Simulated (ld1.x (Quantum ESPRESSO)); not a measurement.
# Pseudopotential generation for Nd: PAW, PBE

Task: generate the file, and judge it by its errors in other configurations, its logarithmic derivatives, its ghosts and its cutoff.

Method: ld1.x (Quantum ESPRESSO) 7.5, PBE, scalar-relativistic.

**1. The design**

The settings as typed:

```
element                 : neodymium (Nd, Z = 60)
type                    : PAW
frozen core             : [Kr] 4d10
valence charge          : 14
reference configuration : 4f4 5s2 5p6 5d0 6s2 6p0
partial waves           : 5s (bound): rcut 1.95, rcutus 2.75 bohr; 6s (bound): rcut 1.95, rcutus 2.75 bohr; 5p (bound): rcut 2.55, rcutus 2.75 bohr; 6p (bound, empty): rcut 2.55, rcutus 2.75 bohr; 5d (bound, empty): rcut 2.30, rcutus 2.95 bohr; 5d channel at 0.85 Ry: rcut 2.30, rcutus 2.95 bohr; 4f (bound): rcut 0.75, rcutus 1.00 bohr; 4f channel at 0.3 Ry: rcut 0.75, rcutus 1.00 bohr
local potential         : all-electron potential smoothed inside 2.95 bohr (lloc = -1)
core correction         : not asked for
augmentation charge     : BESSEL, radius 0.55 bohr
```

The outer shells as boxes (Hund's rule for the drawing; the calculation is spin-unpolarised):

```
[Kr] core
4d [↑↓][↑↓][↑↓][↑↓][↑↓]
4f [↑ ][↑ ][↑ ][↑ ][  ][  ][  ]
5s [↑↓]
5p [↑↓][↑↓][↑↓]
5d [  ][  ][  ][  ][  ]
6s [↑↓]
6p [  ][  ][  ]
```

The nodes and maxima of the atom's own shells, from an earlier all-electron run, set the scale for the radii.

All-electron outer shells of the reference configuration (PBE, scalar-relativistic, ld1.x):

| shell | level (eV) | outermost node (bohr) | outermost maximum (bohr) |
| --- | --- | --- | --- |
| 4p | -225.97 | 0.32 | 0.59 |
| 4d | -116.67 | 0.29 | 0.62 |
| 5s | -40.46 | 0.72 | 1.32 |
| 5p | -22.09 | 0.77 | 1.50 |
| 6s | -3.50 | 1.77 | 3.78 |
| 5d | -1.92 | 0.88 | 2.24 |
| 4f | -1.75 | – | 0.67 |
| 6p | -1.23 | 2.14 | 5.04 |

**2. Generation**

File Nd.in:

```
 &input
   title='Nd', zed=60., rel=1, dft='PBE', iswitch=3,
   config='[Xe] 4f4 5d0 6s2 6p0',
   nld=4, rlderiv=3.20, eminld=-5.0, emaxld=5.0, deld=0.02
 /
 &inputp
   pseudotype=3, lpaw=.true., tm=.true., lloc=-1, rcloc=2.95,
   nlcc=.false.,
   which_augfun='BESSEL', rmatch_augfun=0.55,
   file_pseudopw='Nd.UPF', file_wfcaegen='ae.wfc', file_wfcncgen='nc.wfc', file_beta='beta', file_chi='chi', file_wfcusgen='us.wfc'
 /
8
5S  1  0   2.00   0.00  1.95  2.75  0.0
6S  2  0   2.00   0.00  1.95  2.75  0.0
5P  2  1   6.00   0.00  2.55  2.75  0.0
6P  3  1   0.00   0.00  2.55  2.75  0.0
5D  3  2   0.00   0.00  2.30  2.95  0.0
5D  3  2   0.00   0.85  2.30  2.95  0.0
4F  4  3   4.00   0.00  0.75  1.00  0.0
4F  4  3   0.00   0.30  0.75  1.00  0.0
 &test
   configts(1)='4f4 5s2 5p6 5d0 6s2 6p0'
 /
```

Started as:

```
ld1.x < Nd.in > Nd.out
```

Output in Nd.out (without the banner and most projector matrices):

```text
     Program LD1 v.7.5
     --------------------------- All-electron run ----------------------------

     Nd
     scalar relativistic calculation

     atomic number is 60.00
     dft =PBE   lsd =0 sic =0 latt =0  beta=0.20 tr2=1.0E-14
     Exchange-correlation= PBE
                           (   1   4   3   4   0   0   0)
     mesh =1257 r(mesh) = 100.04854 a.u. xmin = -7.00 dx = 0.01250
     1 Ry =  13.60569312 eV, c = 137.03599908

     n l     nl                  e(Ry)          e(Ha)          e(eV)
     1 0     1S 1( 2.00)     -3190.1189     -1595.0594    -43403.7785
     2 0     2S 1( 2.00)      -515.9784      -257.9892     -7020.2431
     2 1     2P 1( 6.00)      -461.2298      -230.6149     -6275.3515
     3 0     3S 1( 2.00)      -111.9436       -55.9718     -1523.0700
     3 1     3P 1( 6.00)       -94.6801       -47.3401     -1288.1884
     4 0     4S 1( 2.00)       -22.2614       -11.1307      -302.8824
     4 1     4P 1( 6.00)       -16.6084        -8.3042      -225.9694
     3 2     3D 1(10.00)       -70.7413       -35.3706      -962.4844
     5 0     5S 1( 2.00)        -2.9740        -1.4870       -40.4628
     5 1     5P 1( 6.00)        -1.6235        -0.8117       -22.0885
     4 2     4D 1(10.00)        -8.5754        -4.2877      -116.6739
     4 3     4F 1( 4.00)        -0.1287        -0.0644        -1.7511
     5 2     5D 1( 0.00)        -0.1409        -0.0705        -1.9173
     6 0     6S 1( 2.00)        -0.2574        -0.1287        -3.5017
     6 1     6P 1( 0.00)        -0.0905        -0.0453        -1.2318

     final scf error:  2.0E-15 reached in  33 iterations

     Etot =  -19247.976099 Ry,   -9623.988049 Ha, -261882.056035 eV

     Ekin =   20487.125564 Ry,   10243.562782 Ha,  278741.543393 eV
     Encl =  -46749.361189 Ry,  -23374.680594 Ha, -636057.462031 eV
     Eh   =    7458.516287 Ry,    3729.258143 Ha,  101478.283748 eV
     Exc  =    -444.256760 Ry,    -222.128380 Ha,   -6044.421145 eV

     normalization and overlap integrals

     s(1S/1S) =  1.000000  <r> =   0.0236  <r2> =    0.0008  r(max) =   0.0151
     s(2S/2S) =  1.000000  <r> =   0.1010  <r2> =    0.0120  r(max) =   0.0857
     s(2P/2P) =  1.000000  <r> =   0.0888  <r2> =    0.0096  r(max) =   0.0693
     s(3S/3S) =  1.000000  <r> =   0.2663  <r2> =    0.0810  r(max) =   0.2449
     s(3P/3P) =  1.000000  <r> =   0.2645  <r2> =    0.0811  r(max) =   0.2389
     s(4S/4S) =  1.000000  <r> =   0.6073  <r2> =    0.4161  r(max) =   0.5659
     s(4P/4P) =  1.000000  <r> =   0.6431  <r2> =    0.4703  r(max) =   0.5875
     s(3D/3D) =  1.000000  <r> =   0.2417  <r2> =    0.0688  r(max) =   0.1956
     s(5S/5S) =  1.000000  <r> =   1.4729  <r2> =    2.4409  r(max) =   1.3240
     s(5P/5P) =  1.000000  <r> =   1.7289  <r2> =    3.3995  r(max) =   1.5003
     s(4D/4D) =  1.000000  <r> =   0.7070  <r2> =    0.5802  r(max) =   0.6176
     s(4F/4F) =  1.000001  <r> =   1.1296  <r2> =    1.8440  r(max) =   0.6657
     s(5D/5D) =  1.000000  <r> =   3.3226  <r2> =   13.7749  r(max) =   2.2382
     s(6S/6S) =  1.000000  <r> =   4.4360  <r2> =   22.3352  r(max) =   3.7835
     s(6P/6P) =  1.000000  <r> =   6.1391  <r2> =   43.2793  r(max) =   5.0438

     ------------------------ End of All-electron run ------------------------

     --------------------- Generating PAW atomic setup --------------------

      Generating local potential from pseudized AE potential:
      Matching radius rcloc =   2.9500

      Local pseudo, rcloc= 2.947 Estimated cut-off energy=     2.87 Ry

      Computing core charge for PAW:

       r > 0.99 : true rho core
       r < 0.99 : rho core = a sin(br)/r    a=  22.66  b=   2.71

      Integrated core pseudo-charge :  10.72
      Wfc-us  5S rcutus= 2.734  Estimated cut-off energy=     7.66 Ry
      Wfc-us  6S rcutus= 2.734  Estimated cut-off energy=    15.60 Ry
      Wfc-us  5P rcutus= 2.734  Estimated cut-off energy=    11.43 Ry
      Wfc-us  6P rcutus= 2.734  Estimated cut-off energy=    21.08 Ry
      Wfc-us  5D rcutus= 2.947  Estimated cut-off energy=    13.04 Ry
      Wfc-us  5D rcutus= 2.947  Estimated cut-off energy=    19.87 Ry
      Wfc-us  4F rcutus= 1.006  Estimated cut-off energy=   153.58 Ry
      Wfc-us  4F rcutus= 1.006  Estimated cut-off energy=   155.30 Ry

     Required augmentation: BESSEL   radius:    0.550000
     Suggested rho cutoff for augmentation: 507.51 Ry

     Estimated PAW energy = -536.963305 Ryd

     The PAW screened D coefficients
     0.11392     1.18241     0.00000     0.00000     0.00000     0.00000
     0.00000     0.00000
     1.18241     0.63711     0.00000     0.00000     0.00000     0.00000
     0.00000     0.00000
     0.00000     0.00000    -0.69201     0.03702     0.00000     0.00000
     0.00000     0.00000
     0.00000     0.00000     0.03702    -0.06872     0.00000     0.00000
     0.00000     0.00000
     0.00000     0.00000     0.00000     0.00000    -0.12037    -0.09763
     0.00000     0.00000
     0.00000     0.00000     0.00000     0.00000    -0.09763    -0.10866
     0.00000     0.00000
     0.00000     0.00000     0.00000     0.00000     0.00000     0.00000
   -10.51902    -6.88513
     0.00000     0.00000     0.00000     0.00000     0.00000     0.00000
    -6.88513    -4.53538

     The PAW descreened D coefficients (US)
    -0.32525    -2.13315     0.00000     0.00000     0.00000     0.00000
     0.00000     0.00000
    -2.13315    -2.16430     0.00000     0.00000     0.00000     0.00000
     0.00000     0.00000
     0.00000     0.00000     0.72728    -1.14716     0.00000     0.00000
     0.00000     0.00000
     0.00000     0.00000    -1.14716    -0.97685     0.00000     0.00000
     0.00000     0.00000
     0.00000     0.00000     0.00000     0.00000     0.33005     0.19936
     0.00000     0.00000
     0.00000     0.00000     0.00000     0.00000     0.19936     0.03456
     0.00000     0.00000
     0.00000     0.00000     0.00000     0.00000     0.00000     0.00000
    -8.03800    -5.19851
     0.00000     0.00000     0.00000     0.00000     0.00000     0.00000
    -5.19851    -3.38675

     ------------------- End of pseudopotential generation -------------------

     [... the all-electron block is printed once more ...]


     Computing logarithmic derivative in   3.19608
     Computing logarithmic derivative in   3.19608
     Computing the partial wave expansion
     R is outside the sphere for l=    0 j= 0.00
     R is outside the sphere for l=    0 j= 0.00
     R is outside the sphere for l=    1 j= 0.00
     R is outside the sphere for l=    1 j= 0.00
     R is outside the sphere for l=    2 j= 0.00
     R is outside the sphere for l=    2 j= 0.00
     R is outside the sphere for l=    3 j= 0.00
     R is outside the sphere for l=    3 j= 0.00

     ---------------------- Testing the pseudopotential ----------------------

     Nd
     scalar relativistic calculation

     atomic number is 60.00   valence charge is 14.00
     dft = SLA  PW   PBX  PBC   lsd =0 sic =0 latt =0  beta=0.20 tr2=1.0E-14
     mesh =1257 r(mesh) = 100.04854 xmin = -7.00 dx = 0.01250

     n l     nl             e AE (Ry)        e PS (Ry)    De AE-PS (Ry)
     4 3     4F   1( 4.00)       -0.12871       -0.12886        0.00016
     1 0     5S   1( 2.00)       -2.97396       -2.97407        0.00011
     2 1     5P   1( 6.00)       -1.62347       -1.62358        0.00010
     3 2     5D   1( 0.00)       -0.14092       -0.14098        0.00006
     2 0     6S   1( 2.00)       -0.25737       -0.25739        0.00003
     3 1     6P   1( 0.00)       -0.09054       -0.09057        0.00003

     eps = 4.4E-15  iter = 20

     Etot =  -19247.976099 Ry,   -9623.988049 Ha, -261882.056035 eV
     Etotps =  -536.963309 Ry,    -268.481654 Ha,   -7305.757998 eV

     Ekin =     221.077928 Ry,     110.538964 Ha,    3007.918446 eV
     Encl =    -415.047819 Ry,    -207.523909 Ha,   -5647.013254 eV
     Ehrt =     101.263078 Ry,      50.631539 Ha,    1377.754358 eV
     Ecxc =    -444.256496 Ry,    -222.128248 Ha,   -6044.417549 eV

     ---------------------- End of pseudopotential test ----------------------
```

Wall time 3.6 s (1 thread of Neoverse-N1, shared host). (Generation and the later configuration tests together.)

All-electron and pseudo partial waves u(r) = r·R(r), from the program's wave files:

| r (bohr) | 5d AE | 5d PS | 6s AE | 6s PS |
| --- | --- | --- | --- | --- |
| 0.148 | 0.1512 | 0.0008 | 0.0651 | 0.1922 |
| 0.295 | -0.0193 | 0.0062 | 0.0071 | 0.3665 |
| 0.443 | -0.2057 | 0.0202 | -0.1463 | 0.5107 |
| 0.590 | -0.2255 | 0.0453 | -0.1017 | 0.6117 |
| 0.738 | -0.1316 | 0.0832 | 0.0362 | 0.6646 |
| 0.885 | 0.0039 | 0.1328 | 0.1599 | 0.6676 |
| 1.033 | 0.1415 | 0.1925 | 0.2309 | 0.6246 |
| 1.180 | 0.2614 | 0.2580 | 0.2459 | 0.5441 |
| 1.328 | 0.3596 | 0.3258 | 0.2171 | 0.4355 |
| 1.475 | 0.4346 | 0.3905 | 0.1591 | 0.3123 |
| 1.623 | 0.4896 | 0.4487 | 0.0837 | 0.1838 |
| 1.770 | 0.5271 | 0.4963 | 0.0018 | 0.0613 |
| 1.918 | 0.5508 | 0.5319 | -0.0810 | -0.0505 |
| 2.065 | 0.5634 | 0.5546 | -0.1591 | -0.1466 |
| 2.213 | 0.5676 | 0.5656 | -0.2311 | -0.2278 |
| 2.360 | 0.5655 | 0.5666 | -0.2945 | -0.2944 |
| 2.508 | 0.5588 | 0.5604 | -0.3498 | -0.3501 |
| 2.655 | 0.5488 | 0.5497 | -0.3963 | -0.3963 |
| 2.802 | 0.5366 | 0.5367 | -0.4350 | -0.4350 |
| 2.950 | 0.5227 | 0.5227 | -0.4665 | -0.4665 |
| 3.098 | 0.5078 | 0.5078 | -0.4913 | -0.4913 |
| 3.245 | 0.4925 | 0.4925 | -0.5100 | -0.5100 |
| 3.393 | 0.4768 | 0.4768 | -0.5236 | -0.5236 |
| 3.540 | 0.4612 | 0.4612 | -0.5323 | -0.5323 |
| 3.688 | 0.4454 | 0.4454 | -0.5369 | -0.5369 |
| 3.835 | 0.4298 | 0.4298 | -0.5378 | -0.5378 |

**3. Transferability test**

File Nd.test.in:

```
 &input
   title='Nd', zed=60., rel=1, dft='PBE', iswitch=2,
   config='[Xe] 4f4 5d0 6s2 6p0'
 /
 &test
   file_pseudo='Nd.UPF', nconf=8,
   configts(1)='4f4 5s2 5p6 5d0 6s2 6p0',
   configts(2)='4f4 5s2 5p6 5d0 6s1 6p0',
   configts(3)='4f4 5s2 5p6 5d0 6s0 6p0',
   configts(4)='4f3 5s2 5p6 5d0 6s0 6p0',
   configts(5)='4f4 5s2 5p6 5d0 6s0 6p1',
   configts(6)='4f4 5s2 5p6 5d0 6s1 6p1',
   configts(7)='4f4 5s2 5p6 5d1 6s0 6p0',
   configts(8)='4f2 5s2 5p6 5d0 6s0 6p0'
 /
```

Started as:

```
ld1.x < Nd.test.in > Nd.test.out
```

Nd.test.out, the pseudopotential blocks, each with the warnings that came before it:

```text
     ---------------------- Testing the pseudopotential ----------------------

     Nd
     scalar relativistic calculation

     atomic number is 60.00   valence charge is 14.00
     dft =SLA  PW   PBX  PBC   lsd =0 sic =0 latt =0  beta=0.20 tr2=1.0E-14
     mesh =1257 r(mesh) = 100.04854 xmin = -7.00 dx = 0.01250

     n l     nl             e AE (Ry)        e PS (Ry)    De AE-PS (Ry)
     4 3     4F   1( 4.00)       -0.12871       -0.12886        0.00016
     1 0     5S   1( 2.00)       -2.97396       -2.97407        0.00011
     2 1     5P   1( 6.00)       -1.62347       -1.62358        0.00010
     3 2     5D   1( 0.00)       -0.14092       -0.14098        0.00006
     2 0     6S   1( 2.00)       -0.25737       -0.25739        0.00003
     3 1     6P   1( 0.00)       -0.09054       -0.09057        0.00003

     eps = 7.9E-15  iter = 21

     Etot =  -19247.976098 Ry,   -9623.988049 Ha, -261882.056035 eV
     Etotps =  -536.963308 Ry,    -268.481654 Ha,   -7305.757991 eV

     Ekin =     221.077929 Ry,     110.538964 Ha,    3007.918452 eV
     Encl =    -415.047819 Ry,    -207.523909 Ha,   -5647.013251 eV
     Ehrt =     101.263077 Ry,      50.631539 Ha,    1377.754357 eV
     Ecxc =    -444.256496 Ry,    -222.128248 Ha,   -6044.417548 eV

     ---------------------- End of pseudopotential test ----------------------

     Warning: convergence not achieved
     ---------------------- Testing the pseudopotential ----------------------

     Nd
     [...]
     n l     nl             e AE (Ry)        e PS (Ry)    De AE-PS (Ry)
     4 3     4F   1( 4.00)       -0.56207       -0.54347       -0.01861  !
     1 0     5S   1( 2.00)       -3.41257       -3.40595       -0.00663  !
     2 1     5P   1( 6.00)       -2.06109       -2.05298       -0.00811  !
     3 2     5D   1( 0.00)       -0.53759       -0.53415       -0.00344
     2 0     6S   1( 1.00)       -0.60255       -0.60747        0.00491
     3 1     6P   1( 0.00)       -0.38499       -0.38663        0.00163

     eps = 1.5E-05  iter =201

     Etot =  -19247.549946 Ry,   -9623.774973 Ha, -261876.257938 eV
     Etotps =  -536.535409 Ry,    -268.267704 Ha,   -7299.936123 eV
     dEtot_ae =       0.426152 Ry
     dEtot_ps =       0.427899 Ry,   Delta E=      -0.001747 Ry

     [...]
     ---------------------- End of pseudopotential test ----------------------
```

7 tests gave no usable energy difference (4f4 5s2 5p6 5d0 6s1 6p0; 4f4 5s2 5p6 5d0 6s0 6p0; 4f3 5s2 5p6 5d0 6s0 6p0; 4f4 5s2 5p6 5d0 6s0 6p1; others); the test run stopped with "negative rho".

**4. Logarithmic derivatives**

Taken from the files of the generation run. The phase is arctan(r·u′/u) with u = r·R, unwrapped, with energies in Ry. A pole is an energy at which the radial function vanishes at the test radius. The pseudo phase is shifted by a multiple of π to meet the all-electron one at the reference energy. Levels narrower than the energy grid can be missing from the poles. Left out: s, where the overlap operator is not positive , so their phases aren't trusted. The last column is the largest difference on the grid between −1 and +1 Ry.

| channel | radius (bohr) | reference (Ry) | poles AE | poles PS | window around the reference with phases within 0.05 rad (Ry) | largest difference near zero (rad) |
| --- | --- | --- | --- | --- | --- | --- |
| p | 3.20 | -0.09 | -1.49, 3.24 | -1.49, 2.19 | below 0.7 | 0.141 |
| d | 3.20 | -0.14 | 0.54 | 0.54 | the whole range | 0.000 |
| f | 3.20 | -0.13 | -0.09, 2.98 | -0.09, 3.02 | below 4.4 | 0.000 |

Phases (rad) along the scan:

```csv
E (Ry),p AE,p PS,d AE,d PS
-5.00,1.420,1.420,1.428,1.428
-4.48,1.410,1.409,1.420,1.420
-3.96,1.397,1.396,1.410,1.409
-3.44,1.379,1.378,1.397,1.397
-2.92,1.352,1.351,1.381,1.380
-2.40,1.300,1.299,1.358,1.358
-1.88,1.020,1.017,1.325,1.325
-1.36,-1.661,-1.662,1.268,1.268
-0.84,-1.798,-1.799,1.133,1.133
-0.32,-1.907,-1.908,0.362,0.361
0.20,-2.117,-2.118,-1.379,-1.379
0.72,-2.843,-2.911,-1.630,-1.630
1.24,-4.093,-4.218,-1.758,-1.758
1.76,-4.464,-4.572,-1.926,-1.927
2.28,-4.597,-4.737,-2.414,-2.428
2.80,-4.669,-4.939,-3.900,-3.935
3.32,-4.719,-5.958,-4.413,-4.429
3.84,-4.761,-7.451,-4.564,-4.576
4.36,-4.804,-7.660,-4.638,-4.651
4.88,-4.858,-7.737,-4.686,-4.702
```

**5. Plane-wave convergence, by spherical Bessel functions**

A separate test, outside the generator: the pseudo-atom's Hamiltonian at the reference potential is diagonalised in spherical Bessel functions j_l(qr) that vanish at 20 bohr, with q² up to the cutoff.

No cutoffs are read. The overlap operator is not positive in s (lowest eigenvalue -0.076), so the test is not defined there. The ghost test is not conclusive.

**6. Results**

| quantity | value |
| --- | --- |
| cutoffs | not determined |
| bound ghosts | not determined |
| configuration tests | no usable energy difference |
| largest phase difference near zero energy, channels read | 0.141 rad |
| lowest eigenvalue of the overlap (Bessel basis) | -0.076 (s) |

The overlap operator is not positive definite in s, so a plane-wave run would break down once the basis is large enough. No cutoffs are read. Ghosts could not be judged. Of the channels read, p scatters worst near zero energy, by up to 0.14 rad. All of this concerns the isolated atom, not yet a solid.
